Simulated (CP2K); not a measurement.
# AlHBr (SMILES [AlH][Br]) at MNDOD

What is the vertical electron affinity of AlHBr at MNDOD? 

Program for the calculation: CP2K 2026.2.

2 further runs of the same task are left out: 1 that didn't finish, 1 set aside as unsound or not needed.

**1. The system as given**

The species is AlHBr (3 atoms), meant as a doublet with charge 0. As SMILES, `[AlH][Br]`. Geometry: relaxed at PBE0-D4/def2-TZVP.

Bond lengths: Al1–Br2 2.275 Å, Al1–H3 1.603 Å. Angles: Br2–Al1–H3 115.7°.

**2. A single-point energy at MNDOD**

molecule.pdb reads:

```
HETATM    1 Al   MOL A   1      -0.297  -0.628  -0.239  1.00  0.00          AL
HETATM    2 Br   MOL A   1       1.584   0.009   0.871  1.00  0.00          BR
HETATM    3 H    MOL A   1      -1.299   0.555  -0.645  1.00  0.00           H
END
```

job.inp reads:

```
&GLOBAL
    PROJECT job
    RUN_TYPE ENERGY
    PRINT_LEVEL MEDIUM
&END GLOBAL
&FORCE_EVAL
    METHOD QS
    &DFT
        MULTIPLICITY 2
        UKS T
        &QS
            METHOD MNDOD
            EPS_DEFAULT 1.0E-10
            &SE
                &COULOMB
                    CUTOFF [angstrom] 50
                    RC_RANGE [angstrom] 0
                &END COULOMB
                &EXCHANGE
                    CUTOFF [angstrom] 50
                    RC_RANGE [angstrom] 0
                &END EXCHANGE
            &END SE
        &END QS
        ! cluster boundary conditions
        &POISSON
            PERIODIC NONE
            POISSON_SOLVER ANALYTIC
        &END POISSON
        &SCF
            SCF_GUESS ATOMIC
            EPS_SCF 1.0E-06
            MAX_SCF 150
            ADDED_MOS 2
            &DIAGONALIZATION
                ALGORITHM STANDARD
            &END DIAGONALIZATION
            &MIXING
                METHOD DIRECT_P_MIXING
                ALPHA 0.4
            &END MIXING
        &END SCF
        &PRINT
            &MOMENTS
                PERIODIC F
                REFERENCE COM
                MAX_MOMENT 1
            &END MOMENTS
            &MO ON
                ENERGIES T
                OCCUPATION_NUMBERS T
                NDIGITS 6
                &EACH
                    QS_SCF 0
                &END EACH
                ADD_LAST NUMERIC
            &END MO
            &HIRSHFELD OFF
            &END HIRSHFELD
        &END PRINT
    &END DFT
    &SUBSYS
        &CELL
            ABC 14.9 13.2 13.5
            PERIODIC NONE
        &END CELL
        &TOPOLOGY
            COORD_FILE_NAME molecule.pdb
            COORD_FILE_FORMAT PDB
            CONN_FILE_FORMAT OFF
            &CENTER_COORDINATES
            &END CENTER_COORDINATES
        &END TOPOLOGY
    &END SUBSYS
&END FORCE_EVAL
```

On the command line:

```bash
OMP_NUM_THREADS=1 cp2k.psmp -i job.inp -o job.out
```

The program printed:

```text
CP2K| version string:                                       CP2K version 2026.2
[...]
 GLOBAL| Method name                                                        CP2K
[...]
 GLOBAL| Run type                                                         ENERGY
[...]
                             - Atoms:                                          3
[...]
                             - Spherical basis functions:                     19
[...]
 Number of electrons:                                                          6
[...]
     1 P_Mix/Diag. 0.40E+00    0.0     0.55267986       -10.2701334717 -1.03E+01
[...]
    18 DIIS/Diag.  0.24E-06    0.0     0.00000085       -11.4561576898 -8.39E-12
  *** SCF run converged in    18 steps ***
  Core-core repulsion energy [eV]:                            169.29811198439009
  Core Hamiltonian energy [eV]:                              -501.57911217462470
  Two-electron integral energy [eV]:                           41.08619154517839
  Electronic energy [eV]:                                    -481.03601640203550
  Total energy [eV]:                                         -311.73790441764544
  Atomic reference energy [eV]:                               311.87266256844572
  Heat of formation [kcal/mol]:                                 3.10759702848244
[...]
 SE_DIPOLE| Moment [Debye]          1.08204293       1.83274026       0.81699943
 SE_DIPOLE| Derivative [a.u.]       0.00000000       0.00000000       0.00000000
 ENERGY| Total FORCE_EVAL ( QS ) energy [hartree]            -11.456157689772748
[...]
```

Run time: 0.97 s. Hardware: 1 thread of Intel Xeon 6975P-C (Granite Rapids), shared host; peak memory 0.19 GiB.

**3. The singlet anion at the same level**

molecule.pdb is that of step 2.

gas.inp reads:

```
&GLOBAL
   PROJECT_NAME gas
   RUN_TYPE ENERGY
   PRINT_LEVEL MEDIUM
&END GLOBAL

&FORCE_EVAL
   METHOD Quickstep
   &DFT
      CHARGE -1
      &QS
         METHOD MNDOD
         EPS_DEFAULT 1.0E-10
         &SE
            &COULOMB
               CUTOFF [angstrom] 50
               RC_RANGE [angstrom] 0
            &END COULOMB
            &EXCHANGE
               CUTOFF [angstrom] 50
               RC_RANGE [angstrom] 0
            &END EXCHANGE
         &END SE
      &END QS
      &POISSON
         PERIODIC NONE
         POISSON_SOLVER ANALYTIC
      &END POISSON
      # SCF settings
      &SCF
         SCF_GUESS ATOMIC
         EPS_SCF 1.0E-06
         MAX_SCF 80
         &DIAGONALIZATION
            ALGORITHM STANDARD
         &END DIAGONALIZATION
         &MIXING
            METHOD DIRECT_P_MIXING
            ALPHA 0.4
         &END MIXING
      &END SCF
      # extra output
      &PRINT
         &MOMENTS
            PERIODIC F
            REFERENCE COM
            MAX_MOMENT 1
         &END MOMENTS
         &MO ON
            ENERGIES T
            OCCUPATION_NUMBERS T
            NDIGITS 6
            &EACH
               QS_SCF 0
            &END EACH
            ADD_LAST NUMERIC
         &END MO
         &HIRSHFELD OFF
         &END HIRSHFELD
      &END PRINT
   &END DFT
   # structure
   &SUBSYS
      # box in angstrom
      &CELL
         ABC 14.9 13.2 13.5
         PERIODIC NONE
      &END CELL
      &TOPOLOGY
         COORD_FILE_NAME molecule.pdb
         COORD_FILE_FORMAT PDB
         CONN_FILE_FORMAT OFF
         &CENTER_COORDINATES
         &END CENTER_COORDINATES
      &END TOPOLOGY
   &END SUBSYS
&END FORCE_EVAL
```

On the command line:

```bash
OMP_NUM_THREADS=1 cp2k.psmp -i gas.inp -o gas.out
```

The program printed:

```text
CP2K| version string:                                       CP2K version 2026.2
[...]
 GLOBAL| Method name                                                        CP2K
[...]
 GLOBAL| Run type                                                         ENERGY
[...]
                             - Atoms:                                          3
[...]
                             - Spherical basis functions:                     19
[...]
 Number of electrons:                                                         12
[...]
     1 P_Mix/Diag. 0.40E+00    0.0     0.94846759        -9.8239983037 -9.82E+00
[...]
    17 DIIS/Diag.  0.40E-06    0.0     0.00000097       -11.4910994016 -1.46E-11
  *** SCF run converged in    17 steps ***
  Core-core repulsion energy [eV]:                            169.29811198439009
  Core Hamiltonian energy [eV]:                              -528.55720168716971
  Two-electron integral energy [eV]:                           93.14074590428910
  Electronic energy [eV]:                                    -481.98682873502520
  Total energy [eV]:                                         -312.68871675063514
  Atomic reference energy [eV]:                               311.87266256844572
  Heat of formation [kcal/mol]:                               -18.81865799279928
[...]
 SE_DIPOLE| Moment [Debye]         -4.48665081      -1.47916059      -2.64272676
 SE_DIPOLE| Derivative [a.u.]       0.00000000       0.00000000       0.00000000
 ENERGY| Total FORCE_EVAL ( QS ) energy [hartree]            -11.491099401594605
[...]
```

It took 0.89 s on 1 thread of Intel Xeon 6975P-C (Granite Rapids), shared host; peak memory 0.19 GiB.

**4. Results**

Level: MNDOD.

```
                                         quantity           value
                      doublet AlHBr: total energy    -11.45616 Eh
                     doublet AlHBr: dipole moment          2.28 D
doublet AlHBr: HOMO energy (highest over α and β)        -8.70 eV
 doublet AlHBr: LUMO energy (lowest over α and β)        -0.61 eV
                 doublet AlHBr: heat of formation    3.1 kcal/mol
                      singlet anion: total energy    -11.49110 Eh
                       singlet anion: HOMO energy        -1.29 eV
                 singlet anion: heat of formation  -18.8 kcal/mol
vertical electron affinity (to the singlet anion)        0.951 eV
```

What this shows: At fixed nuclei the extra electron is bound by 0.95 eV (21.9 kcal/mol). 
